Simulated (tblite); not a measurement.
**AlH2SF3 (SMILES [F][Al-]([F])([F])[SH2+]): GFN1-xTB**

Aim: the energy difference between two shapes of AlH2SF3 at GFN1-xTB, from 2 runs. 

The calculation is run with tblite 0.8.0.

18 further runs of the same task are left out: 18 set aside as unsound or not needed.

## Step 1: Starting point

AlH2SF3 has 7 atoms, charge 0, and is taken as a singlet. SMILES: `[F][Al-]([F])([F])[SH2+]`. The shape was relaxed beforehand at GFN1-xTB.

Bond lengths: F1–Al2 1.654 Å, Al2–F3 1.644 Å, Al2–F4 1.644 Å, Al2–S5 2.325 Å, S5–H6 1.315 Å, S5–H7 1.315 Å. Angles: F1–Al2–F3 114.5°, F1–Al2–F4 114.5°, F1–Al2–S5 99.2°, F3–Al2–F4 116.6°, F3–Al2–S5 104.6°, F4–Al2–S5 104.6°, Al2–S5–H6 91.2°, Al2–S5–H7 91.1°, H6–S5–H7 93.6°.

## Step 2: Vibrational wavenumbers at GFN1-xTB

Input file geom.xyz:

```xyz
7
start geometry
F     -0.584275    -0.788938     1.456321
Al     0.274094    -0.846697     0.043576
F     -0.402060    -1.781982    -1.127035
F      1.901439    -0.972104     0.238804
S     -0.061687     1.335175    -0.685532
H      0.222729     1.806481     0.509177
H     -1.350140     1.248166    -0.435211
```

Input file xtb_job.py:

```python
# GFN1-xTB harmonic vibrations
import json
import numpy as np
from tblite.interface import Calculator
from tblite.interface import symbols_to_numbers
from ase.data import atomic_masses

symbols = list(map(str, np.loadtxt("geom.xyz", skiprows=2, usecols=0, dtype=str, ndmin=1)))
numbers = np.array(symbols_to_numbers(symbols))
positions = np.loadtxt("geom.xyz", skiprows=2, usecols=(1, 2, 3), ndmin=2) / 0.529177210903

tb = Calculator("GFN1-xTB", numbers, positions, charge=0, uhf=0)
tb.set("verbosity", 0)
tb.set("accuracy", 0.01)
result = tb.singlepoint()
h = 0.005  # bohr
n = positions.size
H, D = np.zeros((n, n)), np.zeros((n, 3))
for a in range(n):
    g, d = [], []
    for sign in (1, -1):
        x = positions.ravel().copy()
        x[a] += sign * h
        tb.update(x.reshape(-1, 3))
        y = tb.singlepoint()
        g.append(y.get('gradient').ravel())
        d.append(y.get('dipole'))
    H[a], D[a] = (g[0] - g[1]) / (2 * h), (d[0] - d[1]) / (2 * h)
mass = np.repeat(atomic_masses[numbers], 3)
H = (H + H.T) / 2 / np.sqrt(np.outer(mass, mass))
# project out translations and rotations
com = positions - atomic_masses[numbers] @ positions / atomic_masses[numbers].sum()
T = [np.tile(v, len(numbers)) for v in np.eye(3)] + [np.cross(com, v).ravel() for v in np.eye(3)]
U, sv, _ = np.linalg.svd((np.array(T) * np.sqrt(mass)).T)
Q = U[:, (sv > 1e-3 * sv.max()).sum():]
w, V = np.linalg.eigh(Q.T @ H @ Q)
freq = np.sign(w) * np.sqrt(np.abs(w)) * 5140.487
inten = (((Q @ V).T / np.sqrt(mass)) @ D) ** 2
inten = inten.sum(axis=1) * 974.88
print(f"E = {result.get('energy'):.8f} Eh, max gradient {np.abs(result.get('gradient')).max():.2e} Eh/bohr")
print("mode   frequency/cm^-1   IR/(km/mol)")
for i, (v, s) in enumerate(zip(freq, inten), 1):
    print(f"{i:4d} {v:14.2f} {s:14.3f}")
zpe = freq[freq > 0].sum() / 2 / 219474.63
print(f"imaginary modes: {(freq < -10).sum()}, zero-point energy {zpe:.6f} Eh = {zpe * 627.5095:.4f} kcal/mol")
out = {k: np.asarray(result.get(k)).tolist() for k in ("energy", "gradient", "charges", "dipole", "orbital-energies", "orbital-occupations")}
out.update(symbols=symbols, positions=(positions * 0.529177210903).tolist(), frequencies=freq.tolist(), intensities=inten.tolist(), zpe=zpe)
json.dump(out, open("results.json", "w"))
```

On the command line:

```
$ python xtb_job.py
```

Log:

```text
E = -21.72037018 Eh, max gradient 2.37e-05 Eh/bohr
mode   frequency/cm^-1   IR/(km/mol)
   1         -39.59         38.916
   2         115.87          3.038
   3         116.92          4.137
   4         185.91         52.249
   5         190.08         36.398
   6         195.89         65.684
   7         327.35        105.849
   8         403.65         10.349
   9         424.73        133.893
  10         565.40         77.855
  11         706.91        212.338
  12         727.90        213.111
  13        1179.11         12.997
  14        2653.84         52.357
  15        2703.94         76.339
imaginary modes: 1, zero-point energy 0.023915 Eh = 15.0069 kcal/mol
```

It took 0.49 s on 1 thread of Intel Xeon at 2.70GHz, shared host.

## Step 3: The distorted shape: energy and forces at GFN1-xTB

Input file job.py:

```python
import json
import numpy as np
from ase import Atoms
from tblite.ase import TBLite
from ase.units import Hartree
from ase.units import Debye

system = Atoms(
    symbols=["F", "Al", "F", "F", "S", "H", "H"],
    positions=[
        [-1.014546, -0.837600, 2.211793],
        [0.280700, -0.968400, 0.104600],
        [-0.412500, -1.770100, -1.157900],
        [1.924100, -0.949000, 0.228600],
        [-0.052000, 1.330700, -0.699800],
        [0.220900, 1.903000, 0.487200],
        [-1.378300, 1.335100, -0.472000],
    ],
)
start = system.get_positions()

system.calc = TBLite(method="GFN1-xTB", accuracy=0.1, spin_polarization=1.0)
print(f"Energy: {system.get_potential_energy() / Hartree:.6f} Eh")
print(f"Dipole: {np.linalg.norm(system.get_dipole_moment()) / Debye:.4f} D")
for a, q in zip(system, system.get_charges()):
    print(f"{a.symbol}{a.index + 1} {q:+.4f}")
print("Forces (eV/angstrom):")
for a, F in zip(system, system.get_forces()):
    print(f"{a.symbol:<2} {F[0]:11.6f} {F[1]:11.6f} {F[2]:11.6f}")
json.dump(dict(energy=system.get_potential_energy(), forces=system.get_forces().tolist(), dipole=system.get_dipole_moment().tolist(), charges=system.get_charges().tolist(),
               symbols=system.get_chemical_symbols(), start=start.tolist(), final=system.positions.tolist()), open("results.json", "w"))
```

On the command line:

```
$ python job.py
```

Log:

```text
------------------------------------------------------------
  cycle        total energy    energy error   density error
------------------------------------------------------------
      1     -21.38694777073  -2.1420768E+01   3.8869569E-01
      2     -21.62732283453  -2.4037506E-01   1.8117178E-01
      3     -21.57411991974   5.3202915E-02   1.0321672E-01
      4     -21.61833963076  -4.4219711E-02   9.7981406E-02
      5     -21.64113333474  -2.2793704E-02   2.8742415E-02
      6     -21.64315604239  -2.0227076E-03   1.3726023E-02
      7     -21.64422463432  -1.0685919E-03   5.0757272E-03
      8     -21.64438905337  -1.6441905E-04   1.5853740E-03
      9     -21.64439328346  -4.2300900E-06   1.3027805E-03
     10     -21.64440195819  -8.6747360E-06   8.7500622E-05
     11     -21.64440199208  -3.3882486E-08   1.6271621E-05
     12     -21.64440199329  -1.2100934E-09   3.3694496E-06
     13     -21.64440199334  -5.3820060E-11   4.3327939E-08
------------------------------------------------------------

 total:                                   0.016 sec
Energy: -21.644402 Eh
Dipole: 6.4094 D
F1 -0.4409
Al2 +0.6850
F3 -0.3166
F4 -0.3164
S5 -0.0381
H6 +0.2135
H7 +0.2135
Forces (eV/angstrom):
F     1.423671   -0.044546   -2.375517
Al   -1.210912    0.776338    1.577925
F     0.150194    0.037025    0.342129
F    -0.343974   -0.136792    0.047276
S    -0.562745   -0.338472    1.140598
H    -0.094316   -0.276709   -0.585701
H     0.638082   -0.016844   -0.146709
```

Run time: 0.39 s. Hardware: 1 thread of Intel Xeon at 2.70GHz, shared host.

## Step 4: What came out

Level: GFN1-xTB.

| quantity | value |
| --- | --- |
| first shape: total energy | -21.72037 Eh |
| first shape: dipole moment | 6.75 D |
| first shape: HOMO energy | -13.25 eV |
| first shape: LUMO energy | -7.28 eV |
| first shape: HOMO–LUMO gap | 5.98 eV |
| first shape: largest force on an atom | 0.001 eV/Å |
| first shape: lowest harmonic wavenumber | 40i cm⁻¹ (imaginary) |
| first shape: highest harmonic wavenumber | 2704 cm⁻¹ |
| distorted shape: total energy | -21.64440 Eh |
| distorted shape: dipole moment | 6.41 D |
| distorted shape: largest force on an atom | 2.770 eV/Å |
| energy change with the atoms displaced | 2.067 eV |

**Reading.** With the atoms displaced the energy rises by 2.07 eV (199 kJ/mol). 1 mode is imaginary (lowest 40i cm⁻¹); so small a value may be numerical noise or a very soft motion.
